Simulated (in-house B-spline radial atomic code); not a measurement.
**Lv¹⁰¹⁺: excited configurations in jj coupling**

Wanted: excitation energies of Lv¹⁰¹⁺ as differences of total energies (ΔSCF).

Method: Dirac-Hartree-Fock, average of configuration, Fermi nucleus, basis-set limit. Code: in-house B-spline radial atomic code version 1.

### 1 Starting point

```
element       : livermorium (Z = 116)
charge        : +101
electrons     : 15
configuration : 1s2 2s2 2p6 3s2 3p-2 3p+1
Hamiltonian   : Dirac-Coulomb
nucleus       : Fermi, rms radius 6.123 fm
```

In configurations, a minus sign after the shell means j = l − 1/2 and a plus sign j = l + 1/2; the count of electrons follows.

The configuration is taken from the isoelectronic series, and need not be the lowest at this charge.

The run's settings:

```ini
Z = 116
electrons = 15.0
configuration = 1s2 2s2 2p6 3s2 3p-2 3p+1
hamiltonian = dirac
method = hf
spin_polarised = False
nucleus = fermi
rms_radius = 6.122588435307758
mass_number = 293
atomic_mass = 293.204583
speed_of_light = 137.035999084
```

The reference is known from an earlier run: -36249.918768 hartree in all. Up to eight levels, counted from the top:

| orbital | occupation | energy (eV) | <r> (bohr) |
| --- | --- | --- | --- |
| 1s1/2 | 2 | -223451.7 | 0.009147 |
| 2s1/2 | 2 | -55018.9 | 0.03718 |
| 2p1/2 | 2 | -54115.9 | 0.02843 |
| 2p3/2 | 4 | -40519.8 | 0.04221 |
| 3s1/2 | 2 | -21582.2 | 0.09516 |
| 3p1/2 | 2 | -21236.6 | 0.08709 |
| 3p3/2 | 1 | -17512.5 | 0.1082 |

### 2 1s2 2s2 2p-2 2p+3 3s2 3p-1 3p+2 4d+1

Changes to the settings of step 1:

```diff
@@ -2,3 +2,3 @@
 electrons = 15.0
-configuration = 1s2 2s2 2p6 3s2 3p-2 3p+1
+configuration = 1s2 2s2 2p-2 2p+3 3s2 3p-1 3p+2 4d+1
 hamiltonian = dirac
```

The program writes no log. Results of the run, from its result record (rounded, main fields):

```text
{
  "status": "converged",
  "iterations": 7,
  "energy [hartree]": {"total": -34961.9630948, "kinetic": 58549.9444187, "nuclear": -95364.4091081, "coulomb": 2125.24498818, "exact_exchange": -272.743393537},
  "breit [hartree]": {"gaunt": 73.1998, "retardation": -5.742843, "frequency_dependence": -1.855652},
  "qed [hartree]": {"uehling": -40.0055, "wichmann_kroll": 2.562958},
  "recoil [hartree]": 0.03890608,
  "orbitals [hartree, bohr; first row names the columns]": [
    ["name", "occ", "eps", "<r>"],
    ["1s1/2", 2.0, -8237.6586, 0.0091426],
    ["2s1/2", 2.0, -2037.7785, 0.037069],
    ["2p1/2", 2.0, -2007.4925, 0.028364],
    ["2p3/2", 3.0, -1505.4085, 0.041974],
    ["3s1/2", 2.0, -800.1827, 0.09467],
    ["3p1/2", 1.0, -789.09692, 0.086447],
    ["3p3/2", 2.0, -649.32595, 0.10761],
    ["4d5/2", 1.0, -339.26231, 0.19489]
  ],
  "sum_r [bohr^k]": {"-1": 823.3868, "1": 0.9609705, "2": 0.1125866},
  "energy_minus_base [hartree]": 1287.95567
}
```

Wall time 0.52 s (1 thread, shared host).

energy_minus_base is the energy less that of the reference run.

### 3 Run with 1s2 2s2 2p6 3s1 3p-1 3p+2 5g+1

Changes to the settings of step 2:

```diff
@@ -2,3 +2,3 @@
 electrons = 15.0
-configuration = 1s2 2s2 2p-2 2p+3 3s2 3p-1 3p+2 4d+1
+configuration = 1s2 2s2 2p6 3s1 3p-1 3p+2 5g+1
 hamiltonian = dirac
```

Result record:

```text
{
  "status": "converged",
  "iterations": 7,
  "energy [hartree]": {"total": -35529.1237236, "kinetic": 58618.8508216, "nuclear": -96073.5229481, "coulomb": 2212.80080941, "exact_exchange": -287.252406504},
  "breit [hartree]": {"gaunt": 76.26195, "retardation": -6.198403, "frequency_dependence": -2.520034},
  "qed [hartree]": {"uehling": -39.15396, "wichmann_kroll": 2.515414},
  "recoil [hartree]": 0.03850975,
  "orbitals [hartree, bohr; first row names the columns]": [
    ["name", "occ", "eps", "<r>"],
    ["1s1/2", 2.0, -8227.0057, 0.0091445],
    ["2s1/2", 2.0, -2031.7871, 0.037156],
    ["2p1/2", 2.0, -1999.0931, 0.028427],
    ["2p3/2", 4.0, -1498.9694, 0.042134],
    ["3s1/2", 1.0, -799.46063, 0.094841],
    ["3p1/2", 1.0, -786.84902, 0.086701],
    ["3p3/2", 2.0, -648.10126, 0.10781],
    ["5g9/2", 1.0, -209.41378, 0.26639]
  ],
  "sum_r [bohr^k]": {"-1": 829.4689, "1": 0.9815367, "2": 0.1384707},
  "energy_minus_base [hartree]": 720.795045
}
```

It took 0.43 s on 1 thread, shared host.

### 4 1s2 2s2 2p-2 2p+3 3s2 3p-1 3p+2 5d+1

Changes to the settings of step 3:

```diff
@@ -2,3 +2,3 @@
 electrons = 15.0
-configuration = 1s2 2s2 2p6 3s1 3p-1 3p+2 5g+1
+configuration = 1s2 2s2 2p-2 2p+3 3s2 3p-1 3p+2 5d+1
 hamiltonian = dirac
```

Result record:

```text
{
  "status": "converged",
  "iterations": 7,
  "energy [hartree]": {"total": -34838.8292056, "kinetic": 58423.7841767, "nuclear": -95084.5086349, "coulomb": 2094.17230191, "exact_exchange": -272.277049317},
  "breit [hartree]": {"gaunt": 73.095, "retardation": -5.714876, "frequency_dependence": -1.853461},
  "qed [hartree]": {"uehling": -40.00817, "wichmann_kroll": 2.563121},
  "recoil [hartree]": 0.03885936,
  "orbitals [hartree, bohr; first row names the columns]": [
    ["name", "occ", "eps", "<r>"],
    ["1s1/2", 2.0, -8240.0903, 0.0091426],
    ["2s1/2", 2.0, -2040.1174, 0.037067],
    ["2p1/2", 2.0, -2009.8893, 0.028362],
    ["2p3/2", 3.0, -1507.688, 0.041968],
    ["3s1/2", 2.0, -802.09656, 0.094631],
    ["3p1/2", 1.0, -791.07749, 0.086408],
    ["3p3/2", 2.0, -651.14016, 0.10753],
    ["5d5/2", 1.0, -216.1252, 0.3231]
  ],
  "sum_r [bohr^k]": {"-1": 820.9739, "1": 1.088879, "2": 0.1877611},
  "energy_minus_base [hartree]": 1411.08956
}
```

Wall time 0.45 s (1 thread, shared host).

Radial density 4πr²n(r) and radial functions P(r) = rR(r):

| r (bohr) | 4πr²n | 2p3/2 | 3p3/2 | 5d5/2 |
| --- | --- | --- | --- | --- |
| 0.000928 | 86.16 | 0.0430 | 0.0267 | 0.0001 |
| 0.00135 | 119.1 | 0.0828 | 0.0513 | 0.0003 |
| 0.00196 | 156.1 | 0.1571 | 0.0972 | 0.0008 |
| 0.00285 | 191.2 | 0.2944 | 0.1815 | 0.0022 |
| 0.00414 | 213.2 | 0.5385 | 0.3302 | 0.0062 |
| 0.00602 | 211.0 | 0.9546 | 0.5801 | 0.0169 |
| 0.00875 | 185.0 | 1.6126 | 0.9640 | 0.0446 |
| 0.0127 | 160.3 | 2.5391 | 1.4706 | 0.1117 |
| 0.0185 | 168.6 | 3.6329 | 1.9659 | 0.2621 |
| 0.0269 | 187.7 | 4.4898 | 2.0600 | 0.5475 |
| 0.0391 | 147.7 | 4.5032 | 1.1890 | 0.9554 |
| 0.0568 | 80.36 | 3.3435 | -0.8345 | 1.2113 |
| 0.0825 | 67.44 | 1.6077 | -2.9154 | 0.6744 |
| 0.120 | 44.10 | 0.4087 | -3.1343 | -0.8404 |
| 0.174 | 9.460 | 0.0417 | -1.5340 | -1.3512 |
| 0.253 | 1.031 | 0.0009 | -0.2854 | 0.9048 |
| 0.368 | 4.462 | 0.0000 | -0.0139 | 2.1108 |
| 0.535 | 0.4572 | 0.0000 | -0.0001 | 0.6751 |
| 0.778 | 0.001261 | 0.0000 | 0.0000 | 0.0354 |
| 1.13 | 2.876e-08 | 0.0000 | 0.0000 | 0.0002 |

On the record's full grid the radial density has clear maxima near r = 0.0050, 0.027, 0.37 bohr.

X-ray form factor of the spherical density:

| sinθ/λ (1/Å) | f (electrons) |
| --- | --- |
| 0 | 15.000 |
| 0.1 | 14.986 |
| 0.2 | 14.945 |
| 0.3 | 14.878 |
| 0.4 | 14.787 |
| 0.6 | 14.542 |
| 0.8 | 14.235 |
| 1 | 13.892 |
| 1.4 | 13.187 |
| 1.8 | 12.529 |
| 2.5 | 11.453 |
| 4 | 8.975 |
| 6 | 6.670 |

### 5 1s2 2s2 2p6 3s2 3p+2 3d-1

Changes to the settings of step 4:

```diff
@@ -2,3 +2,3 @@
 electrons = 15.0
-configuration = 1s2 2s2 2p-2 2p+3 3s2 3p-1 3p+2 5d+1
+configuration = 1s2 2s2 2p6 3s2 3p+2 3d-1
 hamiltonian = dirac
```

Result record:

```text
{
  "status": "converged",
  "iterations": 7,
  "energy [hartree]": {"total": -35960.6209438, "kinetic": 59088.9764901, "nuclear": -97060.9271414, "coulomb": 2311.91433547, "exact_exchange": -300.584627946},
  "breit [hartree]": {"gaunt": 76.36783, "retardation": -6.322956, "frequency_dependence": -2.584128},
  "qed [hartree]": {"uehling": -39.65604, "wichmann_kroll": 2.538296},
  "recoil [hartree]": 0.04051249,
  "orbitals [hartree, bohr; first row names the columns]": [
    ["name", "occ", "eps", "<r>"],
    ["1s1/2", 2.0, -8221.002, 0.0091429],
    ["2s1/2", 2.0, -2025.3201, 0.037137],
    ["2p1/2", 2.0, -1991.4537, 0.028446],
    ["2p3/2", 4.0, -1492.0761, 0.042161],
    ["3s1/2", 2.0, -793.87682, 0.095111],
    ["3p3/2", 2.0, -644.40088, 0.10811],
    ["3d3/2", 1.0, -628.88001, 0.090927]
  ],
  "sum_r [bohr^k]": {"-1": 838.0022, "1": 0.8154717, "2": 0.07238488},
  "energy_minus_base [hartree]": 289.297825
}
```

Run time: 0.34 s. Hardware: 1 thread, shared host.

### 6 Run with 1s2 2s2 2p-1 2p+4 3s2 3p-2 3p+1 6p+1

Changes to the settings of step 5:

```diff
@@ -2,3 +2,3 @@
 electrons = 15.0
-configuration = 1s2 2s2 2p6 3s2 3p+2 3d-1
+configuration = 1s2 2s2 2p-1 2p+4 3s2 3p-2 3p+1 6p+1
 hamiltonian = dirac
```

Result record:

```text
{
  "status": "converged",
  "iterations": 12,
  "energy [hartree]": {"total": -34415.9641014, "kinetic": 56613.5831999, "nuclear": -92796.5628775, "coulomb": 2035.37268831, "exact_exchange": -268.35711214},
  "breit [hartree]": {"gaunt": 69.08706, "retardation": -5.756623, "frequency_dependence": -2.429902},
  "qed [hartree]": {"uehling": -39.34561, "wichmann_kroll": 2.51092},
  "recoil [hartree]": 0.04160821,
  "orbitals [hartree, bohr; first row names the columns]": [
    ["name", "occ", "eps", "<r>"],
    ["1s1/2", 2.0, -8253.7918, 0.0091366],
    ["2s1/2", 2.0, -2043.9998, 0.037023],
    ["2p1/2", 1.0, -2017.7136, 0.028379],
    ["2p3/2", 4.0, -1509.9714, 0.041953],
    ["3s1/2", 2.0, -803.32699, 0.094535],
    ["3p1/2", 2.0, -791.12082, 0.086353],
    ["3p3/2", 1.0, -649.67029, 0.1083],
    ["6p3/2", 1.0, -157.20021, 0.48369]
  ],
  "sum_r [bohr^k]": {"-1": 801.2341, "1": 1.242277, "2": 0.3294684},
  "energy_minus_base [hartree]": 1833.95467
}
```

It took 0.52 s on 1 thread, shared host.

### 7 Configuration 1s2 2s2 2p6 3s2 3p-1 3p+2

Changes to the settings of step 6:

```diff
@@ -2,3 +2,3 @@
 electrons = 15.0
-configuration = 1s2 2s2 2p-1 2p+4 3s2 3p-2 3p+1 6p+1
+configuration = 1s2 2s2 2p6 3s2 3p-1 3p+2
 hamiltonian = dirac
```

Result record:

```text
{
  "status": "converged",
  "iterations": 7,
  "energy [hartree]": {"total": -36113.7992037, "kinetic": 59765.3128687, "nuclear": -97906.3842668, "coulomb": 2330.7927268, "exact_exchange": -303.520532445},
  "breit [hartree]": {"gaunt": 77.91029, "retardation": -6.410001, "frequency_dependence": -2.494422},
  "qed [hartree]": {"uehling": -39.95313, "wichmann_kroll": 2.561211},
  "recoil [hartree]": 0.03929162,
  "orbitals [hartree, bohr; first row names the columns]": [
    ["name", "occ", "eps", "<r>"],
    ["1s1/2", 2.0, -8216.4244, 0.0091453],
    ["2s1/2", 2.0, -2024.245, 0.037157],
    ["2p1/2", 2.0, -1990.4278, 0.028453],
    ["2p3/2", 4.0, -1491.3594, 0.042183],
    ["3s1/2", 2.0, -794.12556, 0.095115],
    ["3p1/2", 1.0, -782.07061, 0.086967],
    ["3p3/2", 2.0, -644.28651, 0.10813]
  ],
  "sum_r [bohr^k]": {"-1": 845.2981, "1": 0.8117032, "2": 0.07178203},
  "energy_minus_base [hartree]": 136.119565
}
```

Wall time 0.27 s (1 thread, shared host).

### 8 The excitation energies

| net move | configuration | energy above the reference (eV) | largest <r> (bohr) |
| --- | --- | --- | --- |
| 3p1/2 → 3p3/2 | 1s2 2s2 2p6 3s2 3p-1 3p+2 | 3704.00 | 0.108 |
| 2×3p1/2 → 3d3/2, 3p3/2 | 1s2 2s2 2p6 3s2 3p+2 3d-1 | 7872.19 | 0.108 |
| 3p1/2, 3s → 3p3/2, 5g9/2 | 1s2 2s2 2p6 3s1 3p-1 3p+2 5g+1 | 19613.8 | 0.266 |
| 2p3/2, 3p1/2 → 3p3/2, 4d5/2 | 1s2 2s2 2p-2 2p+3 3s2 3p-1 3p+2 4d+1 | 35047.1 | 0.195 |
| 2p3/2, 3p1/2 → 3p3/2, 5d5/2 | 1s2 2s2 2p-2 2p+3 3s2 3p-1 3p+2 5d+1 | 38397.7 | 0.323 |
| 2p1/2 → 6p3/2 | 1s2 2s2 2p-1 2p+4 3s2 3p-2 3p+1 6p+1 | 49904.4 | 0.484 |

**Reading.** At the bottom stands 3p1/2 → 3p3/2 (3704.00 eV), at the top 2p1/2 → 6p3/2 (49904.4 eV). 4 of them lie more than 2 % above the ionisation threshold that Koopmans' theorem gives (17512.5 eV), where such states can decay by emitting an electron. Two partly filled shells share a symmetry and can mix in the average, which may lower the energy, for: 2p3/2, 3p1/2 → 3p3/2, 4d5/2; 2p3/2, 3p1/2 → 3p3/2, 5d5/2; 2p1/2 → 6p3/2. These are averages over configurations, without correlation, not spectroscopic levels.
